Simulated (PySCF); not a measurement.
# PbH at other levels of theory, part 2 of 3

PySCF 2.14.0; each run moves one setting of the base script, with the edits that it forces. The steps go on from the part before.

## Step 4: Tpssh (UKS)

Edit 2 changes functional: none (Hartree–Fock) → tpssh; SCF type: UHF → UKS; step after the SCF: mp2 → analyze.

Input file input.py:

```python
from pyscf import gto, dft

mol = gto.M(
    atom='H 0 0 0; Pb 0 0 1.972',
    basis='jorge-dzp',
    charge=0,
    spin=1,
    verbose=4,
)
mf = dft.UKS(mol, xc='tpssh')
mf.kernel()
mf.analyze()
print('orbital energies (hartree):', [e[max(0, n-3):n+3].round(4) for e, n in zip(mf.mo_energy, mol.nelec)])
```

On the command line:

```
$ OMP_NUM_THREADS=1 python input.py
```

Log:

```text
[... 37 set-up lines left out, the same as in an earlier log ...]
XC functionals = tpssh
    V. N. Staroverov, G. E. Scuseria, J. Tao, and J. P. Perdew.,  J. Chem. Phys. 119, 12129 (2003)
[... 11 set-up lines left out, the same as in an earlier log ...]
init E= -18586.0145262805

[... the frontier-level lines of each cycle are left out ...]

cycle= 1 E= -19515.7644720036  delta_E= -930  |g|= 12.6  |ddm|= 4.26
cycle= 2 E= -19515.897984578  delta_E= -0.134  |g|= 0.335  |ddm|= 1.07
cycle= 3 E= -19515.902418238  delta_E= -0.00443  |g|= 0.108  |ddm|= 0.514
cycle= 4 E= -19515.904944098  delta_E= -0.00253  |g|= 0.0266  |ddm|= 0.225
cycle= 5 E= -19515.9050834644  delta_E= -0.000139  |g|= 0.00167  |ddm|= 0.0391
cycle= 6 E= -19515.9050867251  delta_E= -3.26e-06  |g|= 0.000737  |ddm|= 0.00572
cycle= 7 E= -19515.9050871725  delta_E= -4.47e-07  |g|= 0.000236  |ddm|= 0.00183
cycle= 8 E= -19515.9050872765  delta_E= -1.04e-07  |g|= 8.2e-05  |ddm|= 0.000908
cycle= 9 E= -19515.9050873019  delta_E= -2.54e-08  |g|= 2.78e-06  |ddm|= 0.00072
cycle= 10 E= -19515.9050873019  delta_E= -3.64e-11  |g|= 5.93e-07  |ddm|= 2.26e-05
Extra cycle  E= -19515.9050873019  delta_E=    0  |g|= 3.44e-07  |ddm|= 3.19e-06
converged SCF energy = -19515.9050873019  <S^2> = 0.75143652  2S+1 = 2.001436
**** SCF Summaries ****
Total Energy =                      -19515.905087301933236
Nuclear Repulsion Energy =              22.004326214726170
One-electron Energy =               -26933.367623076039308
Two-electron Energy =                 7395.458209559379611
Two-electron Coulomb Energy =         7757.533437540090745
DFT Exchange-Correlation Energy =     -362.075227980711418
**** MO energy ****
                             alpha | beta                alpha | beta
MO #1   energy= -2908.02965284051  | -2908.02931592265  occ= 1 | 1
MO #2   energy= -491.698145564921  | -491.698068149622  occ= 1 | 1
MO #3   energy= -473.53586403622   | -473.535790475903  occ= 1 | 1
MO #4   energy= -473.535287849704  | -473.535029166303  occ= 1 | 1
MO #5   energy= -473.535121438427  | -473.534780016834  occ= 1 | 1
MO #6   energy= -117.977202549239  | -117.977036268306  occ= 1 | 1
MO #7   energy= -108.851412099518  | -108.851320918034  occ= 1 | 1
MO #8   energy= -108.850128395686  | -108.850024720575  occ= 1 | 1
MO #9   energy= -108.849608996741  | -108.849087651839  occ= 1 | 1
MO #10  energy= -93.288944690317   | -93.2888301560288  occ= 1 | 1
MO #11  energy= -93.2885600073755  | -93.2884316048544  occ= 1 | 1
MO #12  energy= -93.2884810991082  | -93.2882926932386  occ= 1 | 1
MO #13  energy= -93.287310655559   | -93.2870359254379  occ= 1 | 1
MO #14  energy= -93.2872780874778  | -93.2870037059496  occ= 1 | 1
MO #15  energy= -26.4523853543271  | -26.4520669257254  occ= 1 | 1
MO #16  energy= -22.5752650335329  | -22.5751244569981  occ= 1 | 1
MO #17  energy= -22.5708935336025  | -22.5705359434476  occ= 1 | 1
MO #18  energy= -22.5706954757536  | -22.5699957005281  occ= 1 | 1
MO #19  energy= -15.0289377299478  | -15.0287352079303  occ= 1 | 1
MO #20  energy= -15.0278321009266  | -15.027413924608   occ= 1 | 1
MO #21  energy= -15.0274914959617  | -15.0273652516607  occ= 1 | 1
MO #22  energy= -15.0242064294524  | -15.023732069043   occ= 1 | 1
MO #23  energy= -15.0240156369364  | -15.0235316870253  occ= 1 | 1
MO #24  energy= -5.98016466234316  | -5.97987106573796  occ= 1 | 1
MO #25  energy= -5.97975323014852  | -5.97931826944088  occ= 1 | 1
MO #26  energy= -5.97941161361551  | -5.97921343125357  occ= 1 | 1
MO #27  energy= -5.97790766266917  | -5.97749523244032  occ= 1 | 1
MO #28  energy= -5.97787302280505  | -5.97743741846356  occ= 1 | 1
MO #29  energy= -5.9751472027619   | -5.97451964868883  occ= 1 | 1
MO #30  energy= -5.97514498430217  | -5.97451937495057  occ= 1 | 1
MO #31  energy= -4.41320608795199  | -4.41185349492398  occ= 1 | 1
MO #32  energy= -3.11589370317218  | -3.11533612786078  occ= 1 | 1
MO #33  energy= -3.10422437710185  | -3.10121106304023  occ= 1 | 1
MO #34  energy= -3.10179577807249  | -3.10097914654193  occ= 1 | 1
MO #35  energy= -0.878363563791694 | -0.87671479477158  occ= 1 | 1
MO #36  energy= -0.875022263197115 | -0.871418414578386 occ= 1 | 1
MO #37  energy= -0.872394360278139 | -0.870751575984775 occ= 1 | 1
MO #38  energy= -0.864071777000676 | -0.859756581191411 occ= 1 | 1
MO #39  energy= -0.86155314660496  | -0.857402002917741 occ= 1 | 1
MO #40  energy= -0.400667840630286 | -0.378570165600102 occ= 1 | 1
MO #41  energy= -0.238520952968202 | -0.230183299513353 occ= 1 | 1
MO #42  energy= -0.160346081504306 | -0.112237699998156 occ= 1 | 0
MO #43  energy= -0.126893601513447 | -0.0907880114649506 occ= 0 | 0
MO #44  energy= 0.0032887874295735 | 0.0127517007274438 occ= 0 | 0
MO #45  energy= 0.17485275068584   | 0.184390657601129  occ= 0 | 0
MO #46  energy= 0.199873099400002  | 0.206057147216554  occ= 0 | 0
MO #47  energy= 0.201440467793001  | 0.2060598719425    occ= 0 | 0
MO #48  energy= 0.202960877507825  | 0.221868756236563  occ= 0 | 0
MO #49  energy= 0.542363936680142  | 0.541478818395265  occ= 0 | 0
MO #50  energy= 1.36785065730827   | 1.36894888277455   occ= 0 | 0
MO #51  energy= 1.42783007746811   | 1.42475511880126   occ= 0 | 0
MO #52  energy= 1.43074828378173   | 1.43015850067488   occ= 0 | 0
MO #53  energy= 1.61277323915315   | 1.61548161593395   occ= 0 | 0
MO #54  energy= 1.61309747765785   | 1.61607531893108   occ= 0 | 0
MO #55  energy= 1.61972419554074   | 1.62180099462842   occ= 0 | 0
MO #56  energy= 1.62069069986629   | 1.62310937717061   occ= 0 | 0
MO #57  energy= 1.6316849249768    | 1.63270320124728   occ= 0 | 0
MO #58  energy= 1.64340032951336   | 1.64636079551835   occ= 0 | 0
MO #59  energy= 1.66671672573649   | 1.66912326176552   occ= 0 | 0
MO #60  energy= 1.78404780988097   | 1.7981765032881    occ= 0 | 0
MO #61  energy= 1.78486524572988   | 1.79858261030344   occ= 0 | 0
MO #62  energy= 1.825051815436     | 1.82787352874924   occ= 0 | 0
MO #63  energy= 1.83300165803456   | 1.84553813932818   occ= 0 | 0
MO #64  energy= 2.21408464438565   | 2.21752119493382   occ= 0 | 0
MO #65  energy= 125.326110299333   | 125.326246119185   occ= 0 | 0
MO #66  energy= 125.327897422747   | 125.328814998838   occ= 0 | 0
MO #67  energy= 125.367131633518   | 125.367292864255   occ= 0 | 0
MO #68  energy= 5526.53651659493   | 5526.5369543068    occ= 0 | 0

To work with the spin densities directly, `use mulliken_meta_spin()` only printing them here.

 ** Mulliken spin pop alpha/beta on meta-lowdin orthogonal AOs **
 ** Mulliken Spin Density (per AO)  **
spin_pop of  0 H 1s       -0.03187
spin_pop of  0 H 2s       -0.00020
spin_pop of  0 H 2px       0.00007
spin_pop of  0 H 2py       0.00001
spin_pop of  0 H 2pz      -0.00002
spin_pop of  1 Pb 1s       -0.00000
spin_pop of  1 Pb 2s       -0.00000
spin_pop of  1 Pb 3s       -0.00000
spin_pop of  1 Pb 4s       -0.00001
spin_pop of  1 Pb 5s       -0.00003
spin_pop of  1 Pb 6s        0.00420
spin_pop of  1 Pb 7s        0.00170
spin_pop of  1 Pb 8s        0.00069
spin_pop of  1 Pb 2px       0.00000
spin_pop of  1 Pb 2py       0.00000
spin_pop of  1 Pb 2pz       0.00000
spin_pop of  1 Pb 3px       0.00002
spin_pop of  1 Pb 3py       0.00000
spin_pop of  1 Pb 3pz       0.00000
spin_pop of  1 Pb 4px       0.00007
spin_pop of  1 Pb 4py       0.00001
spin_pop of  1 Pb 4pz       0.00000
spin_pop of  1 Pb 5px       0.00016
spin_pop of  1 Pb 5py       0.00000
spin_pop of  1 Pb 5pz      -0.00000
spin_pop of  1 Pb 6px       0.89881
spin_pop of  1 Pb 6py       0.10037
spin_pop of  1 Pb 6pz       0.02552
spin_pop of  1 Pb 7px       0.00003
spin_pop of  1 Pb 7py       0.00002
spin_pop of  1 Pb 7pz       0.00022
spin_pop of  1 Pb 8px       0.00039
spin_pop of  1 Pb 8py       0.00004
spin_pop of  1 Pb 8pz       0.00011
spin_pop of  1 Pb 3dxy     -0.00000
spin_pop of  1 Pb 3dyz     -0.00000
spin_pop of  1 Pb 3dz^2    -0.00000
spin_pop of  1 Pb 3dxz     -0.00000
spin_pop of  1 Pb 3dx2-y2   -0.00000
spin_pop of  1 Pb 4dxy     -0.00000
spin_pop of  1 Pb 4dyz     -0.00000
spin_pop of  1 Pb 4dz^2    -0.00000
spin_pop of  1 Pb 4dxz     -0.00000
spin_pop of  1 Pb 4dx2-y2   -0.00000
spin_pop of  1 Pb 5dxy      0.00001
spin_pop of  1 Pb 5dyz     -0.00000
spin_pop of  1 Pb 5dz^2    -0.00027
spin_pop of  1 Pb 5dxz      0.00001
spin_pop of  1 Pb 5dx2-y2    0.00001
spin_pop of  1 Pb 6dxy     -0.00002
spin_pop of  1 Pb 6dyz     -0.00000
spin_pop of  1 Pb 6dz^2     0.00004
spin_pop of  1 Pb 6dxz     -0.00000
spin_pop of  1 Pb 6dx2-y2   -0.00003
spin_pop of  1 Pb 4f-3      0.00000
spin_pop of  1 Pb 4f-2      0.00000
spin_pop of  1 Pb 4f-1      0.00000
spin_pop of  1 Pb 4f+0      0.00000
spin_pop of  1 Pb 4f+1      0.00000
spin_pop of  1 Pb 4f+2      0.00000
spin_pop of  1 Pb 4f+3      0.00000
spin_pop of  1 Pb 5f-3     -0.00000
spin_pop of  1 Pb 5f-2     -0.00000
spin_pop of  1 Pb 5f-1      0.00000
spin_pop of  1 Pb 5f+0     -0.00002
spin_pop of  1 Pb 5f+1      0.00000
spin_pop of  1 Pb 5f+2     -0.00000
spin_pop of  1 Pb 5f+3     -0.00000
 ** Mulliken Spin Density (per atom)  **
spin density of  0 H =     -0.03201
spin density of  1 Pb =      1.03201
 ** Mulliken pop alpha/beta on meta-lowdin orthogonal AOs **
 ** Mulliken pop       alpha | beta **
pop of  0 H 1s        0.55384 | 0.58571
pop of  0 H 2s        0.00117 | 0.00137
pop of  0 H 2px       0.00012 | 0.00005
pop of  0 H 2py       0.00006 | 0.00005
pop of  0 H 2pz       0.00073 | 0.00075
pop of  1 Pb 1s        0.97664 | 0.97664
pop of  1 Pb 2s        0.97591 | 0.97591
pop of  1 Pb 3s        0.98764 | 0.98765
pop of  1 Pb 4s        0.99363 | 0.99364
pop of  1 Pb 5s        0.99521 | 0.99524
pop of  1 Pb 6s        0.93710 | 0.93290
pop of  1 Pb 7s        0.04583 | 0.04413
pop of  1 Pb 8s        0.03763 | 0.03694
pop of  1 Pb 2px       0.99765 | 0.99765
pop of  1 Pb 2py       0.99765 | 0.99765
pop of  1 Pb 2pz       0.99765 | 0.99765
pop of  1 Pb 3px       0.99715 | 0.99713
pop of  1 Pb 3py       0.99713 | 0.99713
pop of  1 Pb 3pz       0.99713 | 0.99713
pop of  1 Pb 4px       0.99632 | 0.99624
pop of  1 Pb 4py       0.99625 | 0.99624
pop of  1 Pb 4pz       0.99627 | 0.99626
pop of  1 Pb 5px       0.99721 | 0.99706
pop of  1 Pb 5py       0.99701 | 0.99701
pop of  1 Pb 5pz       0.99717 | 0.99718
pop of  1 Pb 6px       0.89917 | 0.00035
pop of  1 Pb 6py       0.10075 | 0.00038
pop of  1 Pb 6pz       0.49240 | 0.46689
pop of  1 Pb 7px       0.00321 | 0.00318
pop of  1 Pb 7py       0.00325 | 0.00323
pop of  1 Pb 7pz       0.00623 | 0.00601
pop of  1 Pb 8px       0.00878 | 0.00839
pop of  1 Pb 8py       0.00840 | 0.00836
pop of  1 Pb 8pz       0.00963 | 0.00952
pop of  1 Pb 3dxy      1.00000 | 1.00000
pop of  1 Pb 3dyz      1.00000 | 1.00000
pop of  1 Pb 3dz^2     1.00000 | 1.00000
pop of  1 Pb 3dxz      1.00000 | 1.00000
pop of  1 Pb 3dx2-y2    1.00000 | 1.00000
pop of  1 Pb 4dxy      0.99980 | 0.99980
pop of  1 Pb 4dyz      0.99980 | 0.99980
pop of  1 Pb 4dz^2     0.99979 | 0.99979
pop of  1 Pb 4dxz      0.99980 | 0.99980
pop of  1 Pb 4dx2-y2    0.99980 | 0.99980
pop of  1 Pb 5dxy      0.99998 | 0.99998
pop of  1 Pb 5dyz      0.99993 | 0.99993
pop of  1 Pb 5dz^2     0.99775 | 0.99801
pop of  1 Pb 5dxz      0.99993 | 0.99993
pop of  1 Pb 5dx2-y2    0.99998 | 0.99997
pop of  1 Pb 6dxy      0.00021 | 0.00022
pop of  1 Pb 6dyz      0.00020 | 0.00020
pop of  1 Pb 6dz^2     0.00059 | 0.00055
pop of  1 Pb 6dxz      0.00021 | 0.00021
pop of  1 Pb 6dx2-y2    0.00021 | 0.00024
pop of  1 Pb 4f-3      0.99967 | 0.99967
pop of  1 Pb 4f-2      0.99967 | 0.99967
pop of  1 Pb 4f-1      0.99967 | 0.99967
pop of  1 Pb 4f+0      0.99967 | 0.99967
pop of  1 Pb 4f+1      0.99967 | 0.99967
pop of  1 Pb 4f+2      0.99967 | 0.99967
pop of  1 Pb 4f+3      0.99967 | 0.99967
pop of  1 Pb 5f-3      0.00033 | 0.00033
pop of  1 Pb 5f-2      0.00034 | 0.00034
pop of  1 Pb 5f-1      0.00034 | 0.00034
pop of  1 Pb 5f+0      0.00043 | 0.00045
pop of  1 Pb 5f+1      0.00034 | 0.00034
pop of  1 Pb 5f+2      0.00034 | 0.00034
pop of  1 Pb 5f+3      0.00033 | 0.00033
In total            42.00000 | 41.00000
 ** Mulliken atomic charges   ( Nelec_alpha | Nelec_beta ) **
charge of  0H =     -0.14387  (     0.55593      0.58794 )
charge of  1Pb =      0.14387  (    41.44407     40.41206 )
Dipole moment(X, Y, Z, Debye): -0.00000,  0.00000,  0.85117
orbital energies (hartree): [array([-0.4007, -0.2385, -0.1603, -0.1269,  0.0033,  0.1749]), array([-0.8574, -0.3786, -0.2302, -0.1122, -0.0908,  0.0128])]
```

It took 6.7 s on 1 thread of Intel Xeon Platinum 8488C, shared host.

Outcome: E(SCF) = -19515.905087 Eh, 10 cycles, ⟨S²⟩ = 0.751, μ = 0.85 D.

## Step 5: SCF alone

Edit 3 changes step after the SCF: mp2 → none.

Input file input.py:

```python
from pyscf import gto, scf

mol = gto.M(
    atom='H 0 0 0; Pb 0 0 1.972',
    basis='jorge-dzp',
    charge=0,
    spin=1,
    verbose=4,
)
mf = scf.UHF(mol)
mf.kernel()
mf.dip_moment()
print('orbital energies (hartree):', [e[max(0, n-3):n+3].round(4) for e, n in zip(mf.mo_energy, mol.nelec)])
```

On the command line:

```
$ OMP_NUM_THREADS=1 python input.py
```

Log:

```text
[... 36 set-up lines left out, the same as in an earlier log ...]
init E= -18580.6891634397

[... the frontier-level lines of each cycle are left out ...]

cycle= 1 E= -19512.4709667146  delta_E= -932  |g|= 4.46  |ddm|= 4.25
cycle= 2 E= -19512.543957533  delta_E= -0.073  |g|= 0.143  |ddm|= 0.899
cycle= 3 E= -19512.5456318676  delta_E= -0.00167  |g|= 0.0258  |ddm|= 0.102
cycle= 4 E= -19512.5458428271  delta_E= -0.000211  |g|= 0.00676  |ddm|= 0.0649
cycle= 5 E= -19512.5458816474  delta_E= -3.88e-05  |g|= 0.00255  |ddm|= 0.0176
cycle= 6 E= -19512.5459009261  delta_E= -1.93e-05  |g|= 0.00121  |ddm|= 0.0163
cycle= 7 E= -19512.5459084851  delta_E= -7.56e-06  |g|= 0.000627  |ddm|= 0.00852
cycle= 8 E= -19512.5459105868  delta_E= -2.1e-06  |g|= 0.000392  |ddm|= 0.00452
cycle= 9 E= -19512.5459119252  delta_E= -1.34e-06  |g|= 9.15e-05  |ddm|= 0.00697
cycle= 10 E= -19512.5459119785  delta_E= -5.33e-08  |g|= 1.41e-05  |ddm|= 0.00157
cycle= 11 E= -19512.5459119793  delta_E= -7.13e-10  |g|= 4.06e-06  |ddm|= 0.000163
Extra cycle  E= -19512.5459119792  delta_E= 7.28e-12  |g|= 2.04e-06  |ddm|= 1.77e-05
converged SCF energy = -19512.5459119792  <S^2> = 0.75516038  2S+1 = 2.0051537
Dipole moment(X, Y, Z, Debye):  0.00000, -0.00000,  0.74647
orbital energies (hartree): [array([-0.5449, -0.3359, -0.253 , -0.0189,  0.1119,  0.3024]), array([-1.1459e+00, -5.0090e-01, -3.2200e-01, -6.0000e-04,  3.1700e-02,
        1.2500e-01])]
```

It took 2 s on 1 thread of Intel Xeon Platinum 8488C, shared host.

Outcome: E(SCF) = -19512.545912 Eh (no change), 11 cycles, ⟨S²⟩ = 0.755, μ = 0.75 D.

[end of part 2 of 3]
